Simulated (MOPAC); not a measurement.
**GaHCl (SMILES [Cl][GaH]) at PM7-**

Aim: the vertical ionisation energy of GaHCl at PM7-, from 2 runs. 

Program for the calculation: MOPAC 23.2.5.

13 further runs of the same task are left out: 13 set aside as unsound or not needed.

## (1) The system as given

The species is GaHCl (3 atoms), meant as a doublet with charge 0. As SMILES, `[Cl][GaH]`. Geometry: optimised at PM7-.

Bond lengths: Cl1–Ga2 2.145 Å, Ga2–H3 1.517 Å. Angles: Cl1–Ga2–H3 126.9°.

## (2) The harmonic vibrations at PM7-

Contents of job.mop:

```
FORCE DOUBLET THERMO PM7- THREADS=1 AUX(PRECISION=6)
job ClGaH

Cl     1.523664 +1    -0.214091 +1     0.810202 +1
Ga    -0.321218 +1    -0.547676 +1    -0.232995 +1
H     -1.320566 +1     0.504106 +1    -0.676981 +1
```

Started as:

```bash
$ mopac job.mop
```

job.out:

```text
MOPAC v23.2.5
PM7- CALCULATION RESULTS
[...]
           Empirical Formula: H Cl Ga  =     3 atoms
      MOLECULAR POINT GROUP   :   Cs
[...]
 DIPOLE           X         Y         Z       TOTAL
 POINT-CHG.     4.431     0.339     0.000     4.444
 HYBRID        -0.621     0.863    -0.000     1.064
 SUM            3.810     1.202    -0.000     3.995
          GRADIENT NORM =   0.00424
[...]
          ZERO POINT ENERGY       4.777 KCAL/MOL
[...]
 FREQUENCY           414.61         Cl1 -- Ga2         +69.2% ( 91.9%)     98.8%
[...]
 FREQUENCY           455.38         Ga2 -- H 3         +75.0% ( 84.4%)      7.9%
[...]
 FREQUENCY          2471.84         Ga2 -- H 3        +100.0% (100.0%)    100.0%
[...]
   TEMP. (K)   PARTITION FUNCTION   H.O.F.    ENTHALPY  HEAT CAPACITY ENTROPY
                                   KCAL/MOL   CAL/MOLE    CAL/K/MOL  CAL/K/MOL
 298.00  VIB.     0.1301D+01                   347.7007     2.7884     1.6889
         ROT.     0.1020D+05                   888.2803     2.9808    21.3225
         INT.     0.1326D+05                  1235.9810     5.7692    23.0114
         TRA.     0.1058D+28                  1480.4672     4.9680    39.8950
         TOT.                        3.015    2716.4481    10.7372    62.9063
 200.00  VIB.     0.1095D+01                   114.3795     1.8640     0.7517
         ROT.     0.5607D+04                   596.1613     2.9808    20.1338
[...]
           FORCE CONSTANT IN CARTESIAN COORDINATES (Millidynes/A)
    ATOM   CHEMICAL       X               Y               Z
   NUMBER   SYMBOL  FORCE CONSTANT  FORCE CONSTANT  FORCE CONSTANT
      1      Cl        2.535418        0.057044        0.001380
      2      Ga        3.925922        2.381425        0.013308
      3       H        1.408060        2.280660        0.002991
[...]
 * JOB ENDED NORMALLY *
[...]
```

Run time: 0.1 s. Hardware: 1 thread of Arm Neoverse N1, shared host.

## (3) The singlet cation: the energy at PM7-

job.mop, as its differences from that of step 2:

```diff
@@ -1,3 +1,3 @@
-FORCE DOUBLET THERMO PM7- THREADS=1 AUX(PRECISION=6)
-job ClGaH
+CHARGE=1 DISP 1SCF PM7- THREADS=1 AUX(PRECISION=6)
+ClGaH charge 1
```

Started as:

```bash
$ mopac job.mop
```

job.out, cut to the lines that bear on the results:

```text
MOPAC v23.2.5
PM7- CALCULATION RESULTS
[...]
           Empirical Formula: H Cl Ga  =     3 atoms
      MOLECULAR POINT GROUP   :   Cs
[...]
     SCF FIELD WAS ACHIEVED
[...]
                              SUM =        181.11392 KCAL/MOL = FINAL HEAT OF FORMATION
          TOTAL ENERGY            =       -332.09047 EV
          ELECTRONIC ENERGY       =       -507.83325 EV
          CORE-CORE REPULSION     =        175.74278 EV
          COSMO AREA              =         86.40 SQUARE ANGSTROMS
          COSMO VOLUME            =         69.97 CUBIC ANGSTROMS
          IONIZATION POTENTIAL    =         16.822398 EV
          HOMO LUMO ENERGIES (EV) =        -16.822 -7.323
          NO. OF FILLED LEVELS    =          5
          MOLECULAR WEIGHT        =        106.1959         POINT GROUP:  Cs
[...]
                             CARTESIAN COORDINATES
   1   Cl        1.523664000    -0.214091000     0.810202000
   2   Ga       -0.321218000    -0.547676000    -0.232995000
   3    H       -1.320566000     0.504106000    -0.676981000
           Empirical Formula: H Cl Ga  =     3 atoms
      MOLECULAR POINT GROUP   :   Cs
[...]
              NET ATOMIC CHARGES AND DIPOLE CONTRIBUTIONS
  ATOM NO.   TYPE          CHARGE      No. of ELECS.   s-Pop       p-Pop       d-Pop
    1         Cl          -0.054406        7.0544     1.99412     5.05723     0.00305
    2         Ga           0.822345        2.1777     1.32045     0.85721
    3          H           0.232061        0.7679     0.76794
 DIPOLE           X         Y         Z       TOTAL
 POINT-CHG.    -4.509     0.502    -2.420     5.142
 HYBRID         0.319    -1.262     0.051     1.302
 SUM           -4.190    -0.759    -2.369     4.873
[...]
 * JOB ENDED NORMALLY *
[...]
```

It took 0.04 s on 1 thread of Arm Neoverse N1, shared host.

## (4) Results

At PM7-:

```
                                          quantity           value
                    run 2, PM7-: heat of formation    3.0 kcal/mol
           run 2, PM7-: lowest harmonic wavenumber        415 cm⁻¹
          run 2, PM7-: highest harmonic wavenumber       2472 cm⁻¹
                    run 2, PM7-: zero-point energy     20.0 kJ/mol
                      singlet cation: total energy    -12.20410 Eh
                       singlet cation: HOMO energy       -16.82 eV
                       singlet cation: LUMO energy        -7.32 eV
                     singlet cation: HOMO–LUMO gap         9.50 eV
                 singlet cation: heat of formation  181.1 kcal/mol
vertical ionisation energy (to the singlet cation)        7.723 eV
```

What this shows: Removing an electron at fixed nuclei costs 7.72 eV (745 kJ/mol). Only the singlet of the ionised species was computed; a triplet could lie lower. All 3 modes (run 2, PM7-) are real, so the shape is a minimum at this level.
